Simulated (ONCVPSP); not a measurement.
# Pseudopotential generation for antimony: ONCV, PBE

Aim: build the potential from the settings below, then test how well it stands in for the atom: other configurations, scattering, ghost states and the plane-wave cutoff that it needs.

The numbers are computed with ONCVPSP 4.0.1.1 (patched build) (PBE, scalar-relativistic, spin-unpolarised reference atom).

## 1. Starting point

The settings as typed:

| Property | Result |
| --- | --- |
| element | antimony (Sb, Z = 51) |
| type | optimised norm-conserving Vanderbilt (ONCV) |
| frozen core | [Ar] 3d10 |
| valence charge | 23 |
| reference configuration | 4s2 4p6 4d10 5s1.75 5p3.25 |
| partial waves | 4s+5s: rc 1.40 bohr, ncon 5, nbas 9, qcut 8.5 1/bohr, 2 projectors; 4p+5p: rc 1.35 bohr, ncon 3, nbas 6, qcut 9.1 1/bohr, 2 projectors; 4d: rc 1.35 bohr, ncon 4, nbas 9, qcut 14.2 1/bohr, local |
| local potential | the d channel |
| core correction | Teter function, fcfact 5.75, rcfact 1.7 |

## 2. Generation

Sb.dat reads:

```
# ATOM AND REFERENCE CONFIGURATION
# atsym  z   nc   nv     iexc    psfile
  Sb 51.00    6    5        4      upf
#
#   n    l    f
    1    0    2.00
    2    0    2.00
    2    1    6.00
    3    0    2.00
    3    1    6.00
    3    2   10.00
    4    0    2.00
    4    1    6.00
    4    2   10.00
    5    0    1.75
    5    1    3.25
#
# PSEUDOPOTENTIAL AND OPTIMIZATION
# lmax
    2
#
#   l,   rc,      ep,       ncon, nbas, qcut
    0    1.40    0.00    5    9    8.50
    1    1.35    0.00    3    6    9.10
    2    1.35    0.00    4    9   14.20
#
# LOCAL POTENTIAL
# lloc, lpopt,  rc(5),   dvloc0
    2    5    1.35    0.00
#
# VANDERBILT-KLEINMAN-BYLANDER PROJECTORs
# l, nproj, debl
    0    2    1.00
    1    2    1.00
    2    0    3.50
#
# MODEL CORE CHARGE
# icmod, fcfact, rcfact
    3    5.75    1.70
#
# LOG DERIVATIVE ANALYSIS
# epsh1, epsh2, depsh
   -7.00    5.00    0.04
#
# OUTPUT GRID
# rlmax, drl
    6.00    0.01
#
# TEST CONFIGURATIONS
# ncnf
    4
# nvcnf
#   n    l    f
    5
    4    0    2.00
    4    1    6.00
    4    2   10.00
    5    0    2.00
    5    1    3.00
#
    5
    4    0    2.00
    4    1    6.00
    4    2   10.00
    5    0    2.00
    5    1    2.00
#
    5
    4    0    2.00
    4    1    6.00
    4    2   10.00
    5    0    2.00
    5    1    1.00
#
    5
    4    0    2.00
    4    1    6.00
    4    2    9.00
    5    0    2.00
    5    1    3.00
#
```

Run with:

```bash
$ oncvpsp.x < Sb.dat > Sb.out
```

Output in Sb.out (without the consistency checks and plot data):

```text
ONCVPSP  (Optimized Norm-Conservinng Vanderbilt PSeudopotential)
scalar-relativistic version 4.0.1.1, modified

#   n    l    f        energy (Ha)
    1    0    2.00    -1.1137316E+03
    2    0    2.00    -1.6948846E+02
    2    1    6.00    -1.5215559E+02
    3    0    2.00    -3.3239965E+01
    3    1    6.00    -2.7590418E+01
    3    2   10.00    -1.8971605E+01
    4    0    2.00    -5.4833144E+00
    4    1    6.00    -3.7542865E+00
    4    2   10.00    -1.2445038E+00
    5    0    1.75    -4.7906066E-01
    5    1    3.25    -1.8290081E-01

Reference configufation results
  iterations    25
  all-electron total energy (Ha)   -6.48137704D+03

Begin loop to  construct optimized pseudo wave functions
and semi-local pseudopoentials for all angular momenta

Calculating optimized projector #   1

 for l=   0

    Fraction of norm inside rc  0.976152
    Optimizing pswf for qcut=   8.51 a_B^-1,  ecut=  36.23 Ha
    Residual kinetic energy error=  1.19D-04 Ha

    Energy error per electron        Cutoff
         Ha          eV             Ha
         0.01000     0.27211       24.09
         0.00100     0.02721       30.59
         0.00010     0.00272       38.79
         0.00001     0.00027      112.75

Calculating optimized projector #   2

 for l=   0

    Fraction of norm inside rc  0.115984
    Optimizing pswf for qcut=   8.51 a_B^-1,  ecut=  36.23 Ha
    Residual kinetic energy error=  1.18D-04 Ha

    Energy error per electron        Cutoff
         Ha          eV             Ha
         0.01000     0.27211       21.50
         0.00100     0.02721       30.01
         0.00010     0.00272       37.24
         0.00001     0.00027      115.42

Calculating optimized projector #   1

 for l=   1

    Fraction of norm inside rc  0.938218
    Optimizing pswf for qcut=   9.10 a_B^-1,  ecut=  41.42 Ha
    Residual kinetic energy error=  1.51D-06 Ha

    Energy error per electron        Cutoff
         Ha          eV             Ha
         0.01000     0.27211       20.82
         0.00100     0.02721       25.76
         0.00010     0.00272       29.93
         0.00001     0.00027       33.85

Calculating optimized projector #   2

 for l=   1

    Fraction of norm inside rc  0.043019
    Optimizing pswf for qcut=   9.10 a_B^-1,  ecut=  41.42 Ha
    Residual kinetic energy error=  1.80D-06 Ha

    Energy error per electron        Cutoff
         Ha          eV             Ha
         0.01000     0.27211       15.83
         0.00100     0.02721       21.25
         0.00010     0.00272       25.44
         0.00001     0.00027       29.77

Calculating optimized projector #   1

 for l=   2

    Fraction of norm inside rc  0.808542
    Optimizing pswf for qcut=  14.19 a_B^-1,  ecut= 100.71 Ha
    Residual kinetic energy error=  4.12D-09 Ha

    Energy error per electron        Cutoff
         Ha          eV             Ha
         0.01000     0.27211       40.69
         0.00100     0.02721       52.66
         0.00010     0.00272       63.48
         0.00001     0.00027       72.98

Construct Vanderbilt / Kleinmman-Bylander projectors

B matrix Hermiticity error, ll=   0
   1   2    1.0319E-03

  Orthonormal projector coefficients  1.5213E+01  2.5363E+00

B matrix Hermiticity error, ll=   1
   1   2    5.0331E-04

  Orthonormal projector coefficients  7.3064E+00  1.1128E+00

Model core correction analysis
  based on d2Exc/dn_idn_j

d2excae - all-electron derivatives

   -3.595010D-02   -3.283116D-02   -2.507787D-02   -2.762401D-03
   -1.492130D-03
   -3.283127D-02   -3.107499D-02   -2.517969D-02   -3.191037D-03
   -1.545224D-03
   -2.507804D-02   -2.517978D-02   -2.373594D-02   -6.468139D-03
   -2.975303D-03
   -2.762338D-03   -3.190894D-03   -6.467792D-03   -2.531104D-02
   -2.019509D-02
   -1.492136D-03   -1.545196D-03   -2.975158D-03   -2.019448D-02
   -2.186563D-02

d2excps - pseudofunction derivatives with no core correction

   -4.525375D-02   -3.653513D-02   -2.636831D-02   -4.110395D-03
   -1.872484D-03
   -3.653624D-02   -3.413358D-02   -2.714244D-02   -3.723880D-03
   -1.823229D-03
   -2.636869D-02   -2.714254D-02   -2.537658D-02   -6.583018D-03
   -3.103302D-03
   -4.110554D-03   -3.723760D-03   -6.582674D-03   -2.547376D-02
   -2.023621D-02
   -1.872595D-03   -1.823213D-03   -3.103159D-03   -2.023559D-02
   -2.188551D-02

rms 2nd derivative error    2.381788E-03

rmatch, rhocmatch    0.5182   50.8168

Teter function model core charge with specified parameters

d2excps - pseudofunction derivatives with core correction

   -2.508434D-02   -2.404072D-02   -1.974832D-02   -2.038823D-03
   -1.032801D-03
   -2.404070D-02   -2.419124D-02   -2.128941D-02   -2.609935D-03
   -1.194829D-03
   -1.974830D-02   -2.128939D-02   -2.160598D-02   -6.071046D-03
   -2.761920D-03
   -2.038728D-03   -2.609779D-03   -6.070696D-03   -2.521965D-02
   -2.014681D-02
   -1.032781D-03   -1.194788D-03   -2.761773D-03   -2.014619D-02
   -2.183971D-02

rms 2nd derivative error    4.071477E-03

Pseudoatom total energy -242.513932

Diagnostic tests using Vanderbilt-Kleinman-Bylander pseudopotentials
  1 or more projectors used as specified by nproj input data

   l    rcore       rmatch      e in        delta e   norm test  slope test

   0   1.4073158   1.4500449  -5.4833144   0.0000101   1.0003020   1.0002711
   0   1.4073158   1.4500449  -0.4790607   0.0000089   1.0000563   1.0000412

   1   1.3576995   1.3989222  -3.7542865   0.0000067   1.0002573   1.0002598
   1   1.3576995   1.3989222  -0.1829008   0.0000142   1.0000928   1.0000639

   2   1.3576995   1.3989222  -1.2445038  -0.0000104   0.9999939   1.0000188

 Testing for bound ghosts
   n   l    E NL Schr. Eq   E Basis Diag.   E Cutoff

   1   0       -5.483304       -5.483304    177.56
   2   0       -0.479052       -0.445770    177.56

   2   1       -3.754280       -3.754282     84.93
   3   1       -0.182887       -0.063182     84.93

 Testing for highly-localized positive-energy ghosts
       l    <radius>/rc     E Basis Diag.   E Cutoff

       0        0.920346       11.415896    177.56  WARNING - GHOST(+)

Test configuration 0

   n   l     f        eae           eps        diff
   1   0  2.0000-1113.73160636
   2   0  2.0000 -169.48845582
   2   1  6.0000 -152.15558791
   3   0  2.0000  -33.23996486
   3   1  6.0000  -27.59041778
   3   2 10.0000  -18.97160454
   4   0  2.0000   -5.48331444   -5.48330436    1.01D-05
   4   1  6.0000   -3.75428647   -3.75427977    6.70D-06
   4   2 10.0000   -1.24450383   -1.24451424   -1.04D-05
   5   0  1.7500   -0.47906066   -0.47905177    8.89D-06
   5   1  3.2500   -0.18290081   -0.18288659    1.42D-05

    Total energies and differences
      AE_ref= -6.48137704D+03  AE_tst= -6.48137704D+03  dif=  0.00D+00
      PS_ref= -2.42513932D+02  PS_tst= -2.42513932D+02  dif= -2.10D-12
      PSP excitation error=  2.10D-12

Test configuration 1

   n   l     f        eae           eps        diff
   1   0  2.0000-1113.71769235
   2   0  2.0000 -169.47480926
   2   1  6.0000 -152.14197159
   3   0  2.0000  -33.22614957
   3   1  6.0000  -27.57660970
   3   2 10.0000  -18.95781436
   4   0  2.0000   -5.46955942   -5.46939853    1.61D-04
   4   1  6.0000   -3.74060781   -3.74056375    4.41D-05
   4   2 10.0000   -1.23138386   -1.23142169   -3.78D-05
   5   0  2.0000   -0.47152657   -0.47150214    2.44D-05
   5   1  3.0000   -0.17742736   -0.17741329    1.41D-05

    Total energies and differences
      AE_ref= -6.48137704D+03  AE_tst= -6.48145081D+03  dif= -7.38D-02
      PS_ref= -2.42513932D+02  PS_tst= -2.42587715D+02  dif= -7.38D-02
      PSP excitation error=  6.63D-06

Test configuration 2

   n   l     f        eae           eps        diff
   1   0  2.0000-1114.03413789
   2   0  2.0000 -169.78975401
   2   1  6.0000 -152.45709383
   3   0  2.0000  -33.54052377
   3   1  6.0000  -27.89099726
   3   2 10.0000  -19.27218047
   4   0  2.0000   -5.78291286   -5.78285827    5.46D-05
   4   1  6.0000   -4.05387737   -4.05387903   -1.66D-06
   4   2 10.0000   -1.54373569   -1.54375699   -2.13D-05
   5   0  2.0000   -0.75847059   -0.75844196    2.86D-05
   5   1  2.0000   -0.44074538   -0.44072333    2.20D-05

    Total energies and differences
      AE_ref= -6.48137704D+03  AE_tst= -6.48114516D+03  dif=  2.32D-01
      PS_ref= -2.42513932D+02  PS_tst= -2.42282004D+02  dif=  2.32D-01
      PSP excitation error= -5.03D-05

Test configuration 3

   n   l     f        eae           eps        diff
   1   0  2.0000-1114.40503870
   2   0  2.0000 -170.15759820
   2   1  6.0000 -152.82527887
   3   0  2.0000  -33.90719696
   3   1  6.0000  -28.25769439
   3   2 10.0000  -19.63884373
   4   0  2.0000   -6.14729266   -6.14753288   -2.40D-04
   4   1  6.0000   -4.41798677   -4.41811129   -1.25D-04
   4   2 10.0000   -1.90576267   -1.90575301    9.67D-06
   5   0  2.0000   -1.08105357   -1.08104226    1.13D-05
   5   1  1.0000   -0.73798249   -0.73796150    2.10D-05

    Total energies and differences
      AE_ref= -6.48137704D+03  AE_tst= -6.48055833D+03  dif=  8.19D-01
      PS_ref= -2.42513932D+02  PS_tst= -2.41695051D+02  dif=  8.19D-01
      PSP excitation error= -1.75D-04

Test configuration 4

   n   l     f        eae           eps        diff
   1   0  2.0000-1114.35116474
   2   0  2.0000 -170.12388442
   2   1  6.0000 -152.79033189
   3   0  2.0000  -33.86109738
   3   1  6.0000  -28.21160516
   3   2 10.0000  -19.59552251
   4   0  2.0000   -6.05863800   -6.05797729    6.61D-04
   4   1  6.0000   -4.31814509   -4.31814432    7.72D-07
   4   2  9.0000   -1.77682991   -1.77643552    3.94D-04
   5   0  2.0000   -0.84144079   -0.84123017    2.11D-04
   5   1  3.0000   -0.49629408   -0.49623216    6.19D-05

    Total energies and differences
      AE_ref= -6.48137704D+03  AE_tst= -6.47995382D+03  dif=  1.42D+00
      PS_ref= -2.42513932D+02  PS_tst= -2.41090490D+02  dif=  1.42D+00
      PSP excitation error= -2.30D-04
```

It took 3.5 s on 1 thread of Neoverse-V2, shared host.

Partial waves on a coarse radial grid (AE all-electron, PS pseudo):

```csv
r (bohr),4s AE,4s PS
0.070,0.4606,0.1429
0.140,0.0204,0.2876
0.210,-0.6420,0.4351
0.280,-0.6994,0.5846
0.350,-0.3133,0.7324
0.420,0.2160,0.8721
0.490,0.6932,0.9952
0.560,1.0388,1.0931
0.630,1.2410,1.1588
0.700,1.3199,1.1882
0.770,1.3078,1.1809
0.840,1.2350,1.1387
0.910,1.1272,1.0666
0.980,1.0034,0.9718
1.050,0.8762,0.8630
1.120,0.7538,0.7497
1.190,0.6410,0.6400
1.260,0.5399,0.5397
1.330,0.4513,0.4511
1.400,0.3748,0.3747
1.470,0.3096,0.3096
1.540,0.2547,0.2546
1.610,0.2087,0.2086
1.680,0.1704,0.1704
1.750,0.1388,0.1388
1.820,0.1128,0.1128
```

Densities times 4π (e/bohr³); a dash where the program caps the true core:

```csv
r (bohr),pseudo valence,true core,model core
0.070,10.31,–,286.4
0.210,19.16,–,243.9
0.350,34.85,–,176
0.490,47.53,74.48,106.4
0.630,48.1,10.78,52.85
0.770,38.13,1.461,20.83
0.910,25.3,0.1956,6.126
1.050,15.01,0.02646,1.177
1.190,8.511,0.00364,0.0979
1.330,4.892,0.0005167,0.0001696
1.470,2.967,7.488e-05,0.006152
1.610,1.933,1.104e-05,0.002079
1.750,1.351,1.671e-06,8.81e-06
```

## 3. The configuration tests of the same run

Energies count from the reference configuration 4s2 4p6 4d10 5s1.75 5p3.25; the error is all-electron less pseudo.

| valence configuration | charge | ΔE all-electron (eV) | error AE − PS (meV) |
| --- | --- | --- | --- |
| 4s2 4p6 4d10 5s2 5p3 | 0 | -2.008 | +0.2 |
| 4s2 4p6 4d10 5s2 5p2 | +1 | 6.310 | -1.4 |
| 4s2 4p6 4d10 5s2 5p1 | +2 | 22.278 | -4.8 |
| 4s2 4p6 4d9 5s2 5p3 | +1 | 38.728 | -6.3 |

## 4. Does it scatter like the atom?

Taken from the files of the generation run. The phase is arctan(r·R′/R) of the radial function R, unwrapped, with energies in Ha. A pole is an energy at which the radial function vanishes at the test radius. The pseudo phase is shifted by a multiple of π to meet the all-electron one at the reference energy. Levels narrower than the energy grid can be missing from the poles. The last column is the largest difference on the grid between −0.5 and +0.5 Ha.

```tsv
channel	radius (bohr)	reference (Ha)	poles AE	poles PS	window around the reference with phases within 0.05 rad (Ha)	largest difference near zero (rad)
s	1.42	-0.48	-5.13	-5.13	the whole range	0.000
p	1.37	-0.18	-3.05	-3.05	the whole range	0.000
d	1.37	-1.24	-0.02	-0.02	below 3.6	0.001
```

Phases (rad) along the scan:

```csv
E (Ha),d AE,d PS,s AE,s PS
-6.96,1.296,1.295,1.133,1.133
-6.32,1.272,1.272,0.807,0.807
-5.68,1.241,1.241,-1.101,-1.101
-5.04,1.199,1.199,-1.599,-1.599
-4.40,1.137,1.137,-1.725,-1.725
-3.76,1.036,1.034,-1.799,-1.800
-3.12,0.836,0.833,-1.866,-1.866
-2.48,0.327,0.324,-1.940,-1.940
-1.84,-0.672,-0.673,-2.039,-2.039
-1.20,-1.237,-1.237,-2.190,-2.190
-0.56,-1.463,-1.463,-2.450,-2.450
0.08,-1.587,-1.587,-2.923,-2.923
0.72,-1.676,-1.677,-3.551,-3.551
1.36,-1.756,-1.760,-4.003,-4.005
2.00,-1.845,-1.851,-4.250,-4.252
2.64,-1.962,-1.976,-4.391,-4.393
3.28,-2.151,-2.180,-4.480,-4.483
3.92,-2.511,-2.583,-4.542,-4.545
4.56,-3.180,-3.303,-4.588,-4.592
```

## 5. Convergence and ghost test

From the same output: the cutoffs (Ha) at which the residual kinetic energy of the hardest occupied pseudo-wave falls to 1 and 0.1 mHa per electron are 53 Ha and 63 Ha.

The program's own ghost test: no bound ghost flagged; GHOST(+) flagged for s at 310.6 eV.

Cutoff (Ha) at which the first wave of each channel reaches a given error (Ha per electron):

```csv
error,s,p,d
1.0e-02,24.1,20.8,40.7
3.2e-03,27.6,23.4,46.8
1.0e-03,30.6,25.8,52.7
3.2e-04,33.6,28.1,58.4
1.0e-04,38.8,29.9,63.5
3.2e-05,94.9,31.9,68.4
1.0e-05,112.7,33.8,73.0
```

## 6. Results

```
                                                quantity                              value
  cutoffs for 1 and 0.1 mHa per electron, occupied waves                    53 Ha and 63 Ha
                                            bound ghosts                         none found
                                          GHOST(+) flags                        s at 311 eV
                            largest test error (AE − PS)  -6.3 meV, for 4s2 4p6 4d9 5s2 5p3
largest phase difference near zero energy, channels read                          0.001 rad
 rms error of d²Exc/dn², without and with the model core                  2.38 and 4.07 mHa
```

**Reading.** By total energies transferability is good: the largest error is 6.3 meV on 38.7 eV, for 4s2 4p6 4d9 5s2 5p3. It counts as hard, with 53 Ha needed at the looser tolerance. At the looser tolerance the 4d wave is the slowest; 4s needs 31 Ha. No bound ghost shows below the valence levels. Near zero energy the phases of the channels with partial waves agree within 0.001 rad. The program also flags highly localised states, GHOST(+) (s).
